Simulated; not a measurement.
# Sc3B2Br3: from a guess to a relaxed structure, part 3 of 3

Where does this trial cell of Sc3B2Br3 go when cell and atoms are let free?

DFT PBE, scalar-relativistic, plane waves, PAW. The steps go on from the part before.

## (5) Spin check on a coarse mesh

input.yaml reads:

```yaml
crystal:
  lattice:
    - [7.6640253977, 0.0, 0.0]
    - [-3.8320126988, 6.6372406896, 0.0]
    - [0.0, 0.0, 3.329660228]
  atoms:
    - { symbol: Sc, position: [0.5037974544, 0.4962025456, 0.0], spin: 1.0 }
    - { symbol: Sc, position: [0.5037974544, 0.0075949088, 0.0], spin: 1.0 }
    - { symbol: Sc, position: [0.9924050912, 0.4962025456, 0.0], spin: 1.0 }
    - { symbol: B, position: [0.3333333333, 0.6666666667, 0.7497581757] }
    - { symbol: B, position: [0.3333333333, 0.6666666667, 0.2502418243] }
    - { symbol: Br, position: [0.8359564438, 0.1640435562, 0.5] }
    - { symbol: Br, position: [0.8359564438, 0.6719128876, 0.5] }
    - { symbol: Br, position: [0.3280871124, 0.1640435562, 0.5] }
basis:
  ecutwfc: 420
kpoints:
  mp_grid: { grid: [3, 3, 6] }
hamiltonian:
  xc: pbe
scf:
  occupations: { method: gaussian, width: 0.1 }
  lower_state_search: "off"
output:
  forces: true
  stress: true
  eigenvalues: true
  populations: true
magnetization:
  spin_polarized: true
```

Command:

```console
$ dft run input.yaml --threads 1 --pin off --max-ram 2560MiB --backend cpu --events-out ev --progress --plain --runs-dir out
```

The log of the run, cut to the lines that bear on the results:

```text
[...]
SCF converged after 24 iterations
Magnetization: 0.0445 μB (30.0223 up, 29.9777 down)
Absolute magnetization: 0.0846 μB (∫|ρ↑−ρ↓|, with the PAW one-centre terms)
Spin contamination: 0.0037 ħ² per cell (⟨S²⟩ above its minimum at these occupations)
[...]
Free energy (F): -15074.875297 eV
[...]
E sigma→0 (E₀):  -15074.864081 eV
Entropy (-TS):   -0.022434 eV (-2.804 meV/atom)
Fermi energy:    8.646483 eV
[...]
  P = ⅓ Tr σ = 0.0013 GPa (0.013 kbar)
--- Band table (eV; the first three rows and the last of 24) ---
[...]
--- Löwdin populations: 8 sites ---
  site symbol       q [e]    m [muB]
     0     Sc     10.3344     0.0127
     1     Sc     10.3344     0.0127
     2     Sc     10.3344     0.0127
     3      B      3.5953    -0.0019
     4      B      3.5953    -0.0019
     5     Br      7.1466    -0.0004
     6     Br      7.1466    -0.0004
     7     Br      7.1466    -0.0004
  spilling = 0.006107 (of n_electrons = 60.000000)
```

Wall time 21 s (1 thread of INTEL XEON PLATINUM 8581C at 2.30GHz (Emerald Rapids), shared host); peak memory 0.49 GiB.

Site by site:

```csv
atom,Löwdin electrons
Sc1,10.33
Sc2,10.33
Sc3,10.33
B4,3.60
B5,3.60
Br6,7.15
Br7,7.15
Br8,7.15
```

The Löwdin counts miss 0.37 of the 60 electrons, which the atomic orbitals do not span, so they are no charges.

The same cell is solved with trial moments on Sc. The largest site moment that stays is 0.00 μB and the cell's total 0.04 μB. The workflow keeps spin only above 0.25 μB on a site, so the next run goes without spin.

## (6) Final relaxation

The end of the coarse run is made exact in the group found at a tolerance of 0.06 Å and reduced to its primitive cell.

input.yaml reads:

```yaml
crystal:
  lattice:
    - [7.6640253977, 0.0, 0.0]
    - [-3.8320126988, 6.6372406896, 0.0]
    - [0.0, 0.0, 3.329660228]
  atoms:
    - { symbol: Sc, position: [0.5037974544, 0.4962025456, 0.0] }
    - { symbol: Sc, position: [0.5037974544, 0.0075949088, 0.0] }
    - { symbol: Sc, position: [0.9924050912, 0.4962025456, 0.0] }
    - { symbol: B, position: [0.3333333333, 0.6666666667, 0.7497581757] }
    - { symbol: B, position: [0.3333333333, 0.6666666667, 0.2502418243] }
    - { symbol: Br, position: [0.8359564438, 0.1640435562, 0.5] }
    - { symbol: Br, position: [0.8359564438, 0.6719128876, 0.5] }
    - { symbol: Br, position: [0.3280871124, 0.1640435562, 0.5] }
basis:
  ecutwfc: 420
kpoints:
  mp_grid: { grid: [6, 6, 12] }
hamiltonian:
  xc: pbe
scf:
  occupations: { method: gaussian, width: 0.1 }
output:
  forces: true
  stress: true
  eigenvalues: true
  write_density: true
  write_potential: true
  elf: true
  volumetric_format: npy
relax:
  adjacent_minimum: "off"
  f_tol: 0.01
  max_steps: 80
  cell: { stress_tol: 0.05 }
```

Command:

```console
$ dft run input.yaml --threads 1 --pin off --max-ram 2560MiB --backend cpu --events-out ev --progress --plain --runs-dir out
```

The log of the run:

```text
Warning: RAYON_NUM_THREADS=1 ignored (pool sized by the plan → 1); use --threads N
[... 10 set-up lines as earlier in the session ...]
Crystal: 8 atoms, lattice volume = 169.373 Å³
Basis set: ecut = 420 eV, 3281 PW (Γ), exchange–correlation on 108×108×48 points (8 copies of the dense FFT grid, shifted against one another)
Bands: 38, of which v1, the nominal top of the filled ones, is band 30 counted from 1 (29 counted from 0)
[... 1 set-up line as earlier in the session ...]
Space group: P-6m2 (ITA 187), of the structure as read, at distance tolerance 5.5e-5 Å
k-points: 49 of 432 (time reversal used)
[... 10 set-up lines as earlier in the session ...]
SCF iter   1: F=—  HF=-15074.904771 eV  |F-HF|=—  |Δ(HF+E_count)|=         —  Δρ=4.95e-3  dr2=7.40e-2  ethr=1.77e-3  ⟨swp⟩=6.6  Hψ=8386  notcnv=0
preconditioner: auto → LDOS  [metal: Δε(μ)=0.005 eV  Ē_g=6.097 eV  σ=0.100 eV  W_gap=0.03  n_scr=32 (ndim 8)  ℏωp=15.6 eV  f_vac=0.025  D(μ)=5.56/eV (n_scr^D=32)  β→1.0]
SCF iter   2: F=—  HF=-15074.901050 eV  |F-HF|=—  |Δ(HF+E_count)|=   3.72e-3  Δρ=2.66e-3  dr2=2.38e-2  ethr=1.23e-4  ⟨swp⟩=2.0  Hψ=3110  notcnv=0  defer=7
SCF iter   3: F=—  HF=-15074.897779 eV  |F-HF|=—  |Δ(HF+E_count)|=   3.27e-3  Δρ=7.84e-4  dr2=2.68e-3  ethr=3.97e-5  ⟨swp⟩=2.0  Hψ=2657  notcnv=0  defer=7
SCF iter   4: F=—  HF=-15074.897589 eV  |F-HF|=—  |Δ(HF+E_count)|=   1.89e-4  Δρ=3.12e-4  dr2=1.61e-4  ethr=4.47e-6  ⟨swp⟩=2.0  Hψ=2472  notcnv=0  defer=7
SCF iter   5: F=—  HF=-15074.897614 eV  |F-HF|=—  |Δ(HF+E_count)|=   2.45e-5  Δρ=8.28e-5  dr2=1.72e-5  ethr=2.68e-7  ⟨swp⟩=2.1  Hψ=3170  notcnv=0  defer=7
SCF iter   6: F=—  HF=-15074.897571 eV  |F-HF|=—  |Δ(HF+E_count)|=   4.30e-5  Δρ=2.63e-5  dr2=1.85e-6  ethr=2.87e-8  ⟨swp⟩=2.0  Hψ=3112  notcnv=0  defer=4
SCF iter   7: F=—  HF=-15074.897571 eV  |F-HF|=—  |Δ(HF+E_count)|=   2.79e-7  Δρ=8.43e-6  dr2=1.81e-7  ethr=3.09e-9  ⟨swp⟩=2.1  Hψ=2571  notcnv=0  defer=4
SCF iter   8: F=-15074.897571 eV  HF=-15074.897571 eV  |F-HF|=3.04e-9  |Δ(HF+E_count)|=   8.91e-8  Δρ=2.72e-6  dr2=1.37e-8  ethr=1.67e-10  ⟨swp⟩=15.4  Hψ=14418  notcnv=0
SCF 1 converged in 8 iterations: F = -15074.897571 eV  dr2 = 1.37e-8
relax step   1: F+E_penalty+E_count = -15074.89757089 eV  Δ(F+E_penalty+E_count) = +0.000e0 eV  max|allowed force component| = 1.270e-1 eV/Å  Δτ_max = 0.0000 Å  P = +0.003 GPa  Ω = 169.373 Å³  (8 SCF iters, dr2 threshold 1.00e-7 eV, accepted)
Crystal: 8 atoms, lattice volume = 169.270 Å³
[... 2 set-up lines as earlier in the session ...]
iter 1 solved again at ethr=8.37e-5 eV; its pass at ethr=3.10e-3 eV (dr2=5.02e-2 eV) is discarded
SCF iter   1: F=—  HF=-15074.909835 eV  |F-HF|=—  |Δ(HF+E_count)|=         —  Δρ=2.36e-3  dr2=4.97e-2  ethr=8.37e-5  ⟨swp⟩=1.4  Hψ=7864  notcnv=0
preconditioner: auto → LDOS  [metal: Δε(μ)=0.009 eV  Ē_g=6.043 eV  σ=0.100 eV  W_gap=0.05  n_scr=32 (ndim 8)  ℏωp=15.6 eV  f_vac=0.028  D(μ)=6.26/eV (n_scr^D=56)  β→1.0]
SCF iter   2: F=—  HF=-15074.903838 eV  |F-HF|=—  |Δ(HF+E_count)|=   6.00e-3  Δρ=1.74e-3  dr2=1.02e-2  ethr=8.29e-5  ⟨swp⟩=2.0  Hψ=2564  notcnv=0
SCF iter   3: F=—  HF=-15074.902625 eV  |F-HF|=—  |Δ(HF+E_count)|=   1.21e-3  Δρ=4.67e-4  dr2=1.18e-3  ethr=1.70e-5  ⟨swp⟩=2.0  Hψ=2945  notcnv=0
SCF iter   4: F=—  HF=-15074.902454 eV  |F-HF|=—  |Δ(HF+E_count)|=   1.72e-4  Δρ=1.18e-4  dr2=7.74e-5  ethr=1.97e-6  ⟨swp⟩=2.1  Hψ=2552  notcnv=0
SCF iter   5: F=—  HF=-15074.902410 eV  |F-HF|=—  |Δ(HF+E_count)|=   4.33e-5  Δρ=3.18e-5  dr2=3.83e-6  ethr=1.29e-7  ⟨swp⟩=2.1  Hψ=2485  notcnv=0
SCF iter   6: F=-15074.902411 eV  HF=-15074.902411 eV  |F-HF|=1.09e-8  |Δ(HF+E_count)|=   3.25e-7  Δρ=1.15e-5  dr2=2.54e-7  ethr=1.33e-9  ⟨swp⟩=13.7  Hψ=15735  notcnv=0
SCF 2 converged in 6 iterations: F = -15074.902411 eV  dr2 = 2.54e-7
  Residual-converged pass: ⟨swp⟩=1.0  Hψ=2059  notcnv=0  max |occ|·‖R‖ = 7.0e-9 eV (tolerance 1.0e-8 eV)  dr2=2.54e-7  dr2_onsite=7.26e-9  max |Δocc| = 1.4e-10
relax step   2: F+E_penalty+E_count = -15074.90241052 eV  Δ(F+E_penalty+E_count) = -4.840e-3 eV  max|allowed force component| = 1.142e-2 eV/Å  Δτ_max = 0.0154 Å  P = -0.005 GPa  Ω = 169.270 Å³  energy of the carried Pulay correction = +2.949e-5 eV  (6 SCF iters, dr2 threshold 8.00e-7 eV, accepted)
Crystal: 8 atoms, lattice volume = 169.257 Å³
iter 1 solved again at ethr=6.41e-7 eV; its pass at ethr=3.10e-3 eV (dr2=3.84e-4 eV) is discarded
SCF iter   1: F=—  HF=-15074.902546 eV  |F-HF|=—  |Δ(HF+E_count)|=         —  Δρ=2.15e-4  dr2=3.83e-4  ethr=6.41e-7  ⟨swp⟩=1.5  Hψ=7610  notcnv=0
preconditioner: auto → LDOS  [metal: Δε(μ)=0.009 eV  Ē_g=6.057 eV  σ=0.100 eV  W_gap=0.05  n_scr=32 (ndim 8)  ℏωp=15.6 eV  f_vac=0.029  D(μ)=6.02/eV (n_scr^D=56)  β→1.0]
SCF iter   2: F=—  HF=-15074.902497 eV  |F-HF|=—  |Δ(HF+E_count)|=   4.89e-5  Δρ=1.50e-4  dr2=7.22e-5  ethr=6.38e-7  ⟨swp⟩=2.1  Hψ=2564  notcnv=0
SCF iter   3: F=—  HF=-15074.902459 eV  |F-HF|=—  |Δ(HF+E_count)|=   3.87e-5  Δρ=4.09e-5  dr2=9.22e-6  ethr=1.20e-7  ⟨swp⟩=2.0  Hψ=3071  notcnv=0
SCF iter   4: F=—  HF=-15074.902454 eV  |F-HF|=—  |Δ(HF+E_count)|=   4.51e-6  Δρ=1.08e-5  dr2=5.14e-7  ethr=1.54e-8  ⟨swp⟩=2.5  Hψ=2825  notcnv=0
SCF iter   5: F=—  HF=-15074.902448 eV  |F-HF|=—  |Δ(HF+E_count)|=   5.95e-6  Δρ=3.39e-6  dr2=4.58e-8  ethr=8.56e-10  ⟨swp⟩=2.0  Hψ=2194  notcnv=0
SCF iter   6: F=-15074.902448 eV  HF=-15074.902448 eV  |F-HF|=3.09e-10  |Δ(HF+E_count)|=   1.19e-9  Δρ=1.03e-6  dr2=2.36e-9  ethr=1.36e-11  ⟨swp⟩=9.5  Hψ=12026  notcnv=0
the search or the solves at the SCF's close seem to have found levels that the self-consistency loop had missed (the run counts 1). By its estimate they hold under 1e-12 electrons; where the run keeps them, the occupations were computed again with them
SCF 3 converged in 6 iterations: F = -15074.902448 eV  dr2 = 2.36e-9
relax step   3: F+E_penalty+E_count = -15074.90244821 eV  Δ(F+E_penalty+E_count) = -3.769e-5 eV  max|allowed force component| = 3.820e-3 eV/Å  Δτ_max = 0.0015 Å  P = +0.006 GPa  Ω = 169.257 Å³  energy of the carried Pulay correction = +3.325e-5 eV  (6 SCF iters, dr2 threshold 8.15e-9 eV, accepted)
[... 1 set-up line as earlier in the session ...]
iter 1 solved again at ethr=1.53e-6 eV; its pass at ethr=3.10e-3 eV (dr2=9.17e-4 eV) is discarded
SCF iter   1: F=—  HF=-15074.902458 eV  |F-HF|=—  |Δ(HF+E_count)|=         —  Δρ=7.46e-6  dr2=1.57e-8  ethr=1.53e-6  ⟨swp⟩=3.1  Hψ=13096  notcnv=0
eigensolver tolerance schedule: the retry pair's looser diagonalisation over-reported the residual by 58272.39 of it (diagonalisation noise at an unbounded share of the residual, at the tolerance the schedule requests for it); recorded, not acted on — ethr = c·dr2/N_el stays at c = 1.0e-1
preconditioner: auto → LDOS  [metal: Δε(μ)=0.010 eV  Ē_g=6.058 eV  σ=0.100 eV  W_gap=0.06  n_scr=32 (ndim 8)  ℏωp=15.6 eV  f_vac=0.029  D(μ)=5.99/eV (n_scr^D=56)  β→1.0]
SCF iter   2: F=—  HF=-15074.902413 eV  |F-HF|=—  |Δ(HF+E_count)|=   4.50e-5  Δρ=2.39e-6  dr2=1.08e-8  ethr=2.62e-11  ⟨swp⟩=4.4  Hψ=5475  notcnv=0
SCF iter   3: F=—  HF=-15074.902413 eV  |F-HF|=—  |Δ(HF+E_count)|=   4.45e-9  Δρ=8.01e-7  dr2=1.04e-9  ethr=1.79e-11  ⟨swp⟩=2.0  Hψ=2576  notcnv=0
SCF iter   4: F=—  HF=-15074.902413 eV  |F-HF|=—  |Δ(HF+E_count)|=   1.30e-9  Δρ=2.39e-7  dr2=1.68e-10  ethr=1.74e-12  ⟨swp⟩=2.0  Hψ=2621  notcnv=0
SCF iter   5: F=-15074.902413 eV  HF=-15074.902413 eV  |F-HF|=3.64e-12  |Δ(HF+E_count)|=  7.28e-12  Δρ=8.82e-8  dr2=1.76e-11  ethr=1.00e-12  ⟨swp⟩=9.1  Hψ=10349  notcnv=0
SCF 4 converged in 5 iterations: F = -15074.902413 eV  dr2 = 1.76e-11
relax step   4: F+E_penalty+E_count = -15074.90241282 eV  Δ(F+E_penalty+E_count) = +3.539e-5 eV  max|allowed force component| = 3.835e-3 eV/Å  Δτ_max = 0.0000 Å  P = +0.006 GPa  Ω = 169.257 Å³  stress off target by 8.21e-3 GPa  SCF on the basis re-selected at this cell (its energy is not comparable with the rows above)  (5 SCF iters)
basis re-selected at this cell: Δ(F+E_penalty+E_count) = +3.539e-5 eV, ΔP = -0.000 GPa vs the last step (what re-selecting the basis moved, of the pressure what is left beyond the Pulay correction that the steps carried, after the strain that the cell walked since its last selection, with what the two solves' SCF thresholds leave and, on support functions, any second-order correction that the steps lacked; it is no measure of the basis error at this ecutwfc). This SCF's stress stands 8.21e-3 GPa from its target on what of the cell is left free (relax.cell.stress_tol is 5.00e-2 GPa) and its largest allowed force component is 3.83e-3 eV/Å (relax.f_tol is 1.00e-2 eV/Å): within both
SCF converged after 5 iterations
Free energy (F): -15074.902413 eV
Harris-Foulkes:  -15074.902413 eV  (|F-HF|=3.64e-12)
Internal energy: -15074.872472 eV  (E = F + TS)
E sigma→0 (E₀):  -15074.887443 eV
Entropy (-TS):   -0.029940 eV (-3.743 meV/atom)
Fermi energy:    8.638503 eV
--- Per-component energies (eV) ---
  E_band       = -555.053963
  E_kinetic    = 1285.473656
  E_local      = -3873.679022  (includes V_loc(G=0)·N_el)
  E_nonlocal   = 486.242201
  E_hartree    = 1357.457424
  E_xc         = -1172.539664
  E_vxc        = -777.020438  (∫ρ·V_xc dr)
  E_paw        = -9765.328333  (= ΣΔE_a)
  E_vpaw       = -390.985105  (= ΣTr[D̂ρ^β])
  E_aug_tail   = 0.000025  (compensation charges beyond the density's cutoff)
  E_ewald      = -3392.498759
  E_smearing   = -0.029940  (= −TS)
  E_closure    = -0.000000  (closes the sum)
  Σ components = -15074.902413   (vs F -15074.902413, Δ=0.00e0)
--- Forces (eV/Å), atoms counted from 1 ---
  atom   1  Sc     0.00027522    -0.00015890     0.00000000
  atom   2  Sc     0.00000000     0.00031779     0.00000000
  atom   3  Sc    -0.00027522    -0.00015890     0.00000000
  atom   4  B     -0.00000000     0.00000000    -0.00383493
  atom   5  B     -0.00000000     0.00000000     0.00383493
  atom   6  Br     0.00213693    -0.00123376     0.00000000
  atom   7  Br     0.00000000     0.00246751     0.00000000
  atom   8  Br    -0.00213693    -0.00123376     0.00000000
  max |Σ_I F_I| component: 3.88e-17 eV/Å
--- Stress (GPa, compression-positive) ---
        0.005144      -0.000000       0.000000
       -0.000000       0.005144       0.000000
        0.000000       0.000000       0.008211
  P = ⅓ Tr σ = 0.0062 GPa (0.062 kbar)
--- Band table (eV; the first three rows and the last of 49) ---
  k-point 0: bands = ["-41.5539", "-41.5492", "-41.5492", "-20.4554", "-20.4554", "-20.4143", "-20.1629", "-20.0884", "-20.0884", "-20.0610", "-20.0539", "-20.0539", "-9.3247", "-8.9903", "-8.9903", "-1.1758", "1.5247", "1.5304", "1.5304", "3.1793", "3.6280", "3.6280", "4.5197", "4.5197", "4.6022", "4.7206", "5.4348", "5.4348", "8.0092", "8.0092", "8.1764", "8.7888", "9.5861", "9.6040", "10.0798", "10.2558", "10.2558", "10.3756"]
  k-point 1: bands = ["-41.5528", "-41.5480", "-41.5480", "-20.4528", "-20.4528", "-20.4125", "-20.1609", "-20.0871", "-20.0871", "-20.0754", "-20.0673", "-20.0673", "-9.2844", "-8.9611", "-8.9611", "-1.1163", "1.5694", "1.5913", "1.5913", "3.1607", "3.6560", "3.6560", "4.1992", "4.2193", "4.2193", "4.5108", "5.4941", "5.4941", "8.1399", "8.1399", "8.3110", "8.8690", "9.5874", "9.9649", "10.0996", "10.1339", "10.1339", "10.3100"]
  k-point 2: bands = ["-41.5496", "-41.5449", "-41.5449", "-20.4457", "-20.4457", "-20.4077", "-20.1558", "-20.1142", "-20.1049", "-20.1049", "-20.0825", "-20.0825", "-9.1711", "-8.8797", "-8.8797", "-0.9400", "1.6951", "1.7608", "1.7608", "3.1095", "3.3214", "3.5143", "3.5143", "3.7372", "3.7372", "3.9598", "5.6580", "5.6580", "8.4723", "8.4723", "8.5548", "9.1286", "9.7181", "9.7181", "9.7917", "10.1676", "10.2720", "10.2720"]
  k-point 48: bands = ["-41.5350", "-41.5333", "-41.5319", "-20.4156", "-20.4094", "-20.3943", "-20.2711", "-20.2573", "-20.2539", "-20.1038", "-20.0933", "-20.0669", "-8.6245", "-8.5397", "-8.5090", "0.6422", "1.0133", "1.1060", "1.1690", "1.3947", "2.4391", "2.8389", "2.9508", "3.0369", "3.2520", "3.9772", "7.1519", "7.1728", "7.3710", "7.4103", "8.8434", "9.0388", "9.1503", "10.0422", "10.1419", "10.3427", "10.4365", "10.6386"]
--- Relaxed structure (3 steps of the walk, 3 accepted, 1 SCFs on fresh bases) ---
  F+E_penalty+E_count = -15074.90241282 eV   max|allowed force component| = 3.835e-3 eV/Å   (the final SCF, on the basis selected at the relaxed cell)
  cell:  # Å, volume = 169.2574 Å³
    - [7.675617969042068, -2.8911294608606634e-11, 0.0]
    - [-3.8378089844959966, 6.647280150949205, 0.0]
    - [0.0, 0.0, 3.317341891697655]
  atoms:
    - { symbol: Sc, position: [0.5050656258538563, 0.4949343741461439, 0.0] }
    - { symbol: Sc, position: [0.5050656258538563, 0.010131251707712403, 0.0] }
    - { symbol: Sc, position: [0.9898687482922877, 0.4949343741461438, 0.0] }
    - { symbol: B, position: [0.3333333333333333, 0.6666666666666667, 0.7498206600402405] }
    - { symbol: B, position: [0.3333333333333333, 0.6666666666666667, 0.2501793399597594] }
    - { symbol: Br, position: [0.8364636120401026, 0.16353638795989747, 0.49999999999999994] }
    - { symbol: Br, position: [0.8364636120401026, 0.6729272240802052, 0.49999999999999994] }
    - { symbol: Br, position: [0.327072775919795, 0.1635363879598975, 0.49999999999999994] }
```

Run time: 61 s. Hardware: 1 thread of INTEL XEON PLATINUM 8581C at 2.30GHz (Emerald Rapids), shared host; peak memory 0.6 GiB.

Relaxation path:

| step | energy from step 1 (eV/cell) | largest force component (eV/Å) | pressure (GPa) | volume (Å³) |
| --- | --- | --- | --- | --- |
| 1 | 0.0000 | 0.1270 | 0.00 | 169.37 |
| 2 | -0.0048 | 0.0114 | -0.01 | 169.27 |
| 3 | -0.0049 | 0.0038 | 0.01 | 169.26 |
| 4 | -0.0048 | 0.0038 | 0.01 | 169.26 |

Step 1 is the start. Step 4 repeats the geometry before it on a plane-wave basis chosen anew for that cell, so its energy need not be comparable with the rows above.

|  | before | after | change |
| --- | --- | --- | --- |
| a (Å) | 7.664 | 7.676 | +0.2 % |
| b (Å) | 7.664 | 7.676 | +0.2 % |
| c (Å) | 3.330 | 3.317 | -0.4 % |
| volume (Å³/atom) | 21.17 | 21.16 | -0.1 % |
| shortest distance (Å) | 1.663 | 1.657 | -0.3 % |
| space group (0.01 Å) | P-6m2 | P-6m2 | same |

The run keeps the 12 symmetry operations of the start, so it could not have lowered the symmetry.

Density in a lattice plane of the grid's cell (edges 7.68 and 3.32 Å, at 0.667 of the third edge), which holds B and Br.

Ten even steps from '0' (0.07 e/Å³) to '9' (1.12 e/Å³):
```
000012467642100000112110
000002442442000002478742
100001467641000014997994
100001368631000015950595
100001467641000014997994
000002442442000002478742
000012467642100000112110
000012468642100000000000
```
Columns run along the first of these edges and rows up along the second, over one cell in 24 and 8 even steps from the bottom left corner. Atoms in the plane (fractional): B at (0.33, 0.75), B at (0.33, 0.25), Br at (0.84, 0.50).

ELF in the same plane.

Ten even steps from '0' (0.01) to '9' (0.89):
```
000037764677300002466642
200147510157410027999997
621257764677521269952599
721257999997521279700079
621257764677521269952599
200147510157410027999997
000037764677300002466642
000037899987300000011100
```
Columns run along the first of these edges and rows up along the second, over one cell in 24 and 8 even steps from the bottom left corner. Atoms in the plane (fractional): B at (0.33, 0.75), B at (0.33, 0.25), Br at (0.84, 0.50).

Both are smooth fields of the valence electrons: close to the nuclei they are not physical.

The highest ELF values outside the cores: 0.91 in the shell around Br, 0.9 Å from Br; 0.89 on the B–B line, 0.7 Å from B; 0.65 between the atoms, 2.1 Å from Sc.

## (7) Summary of results

The summary covers parts 1 to 3. Changes of volume or cell count from the first structure of part 1.

| quantity | value |
| --- | --- |
| symmetry at the end (tolerance 0.05 Å) | space group P-6m2 (No. 187) |
| conventional cell | a = 7.676 Å, b = 7.676 Å, c = 3.317 Å, α = 90.00°, β = 90.00°, γ = 120.00° |
| volume | 21.16 Å³/atom |
| energy over the elements | -0.76 eV/atom |
| gap on the mesh | none (metal) |

In words: The space group P-6m2 (No. 187) is kept, and the volume per atom shrinks by 5.2 % from the first guess. A negative formation energy is needed for stability but isn't enough; other structures and compounds were not set against it here. No finished test with a distortion of lower symmetry is shown, so the end may be a saddle point. Other magnetic orders were not searched.
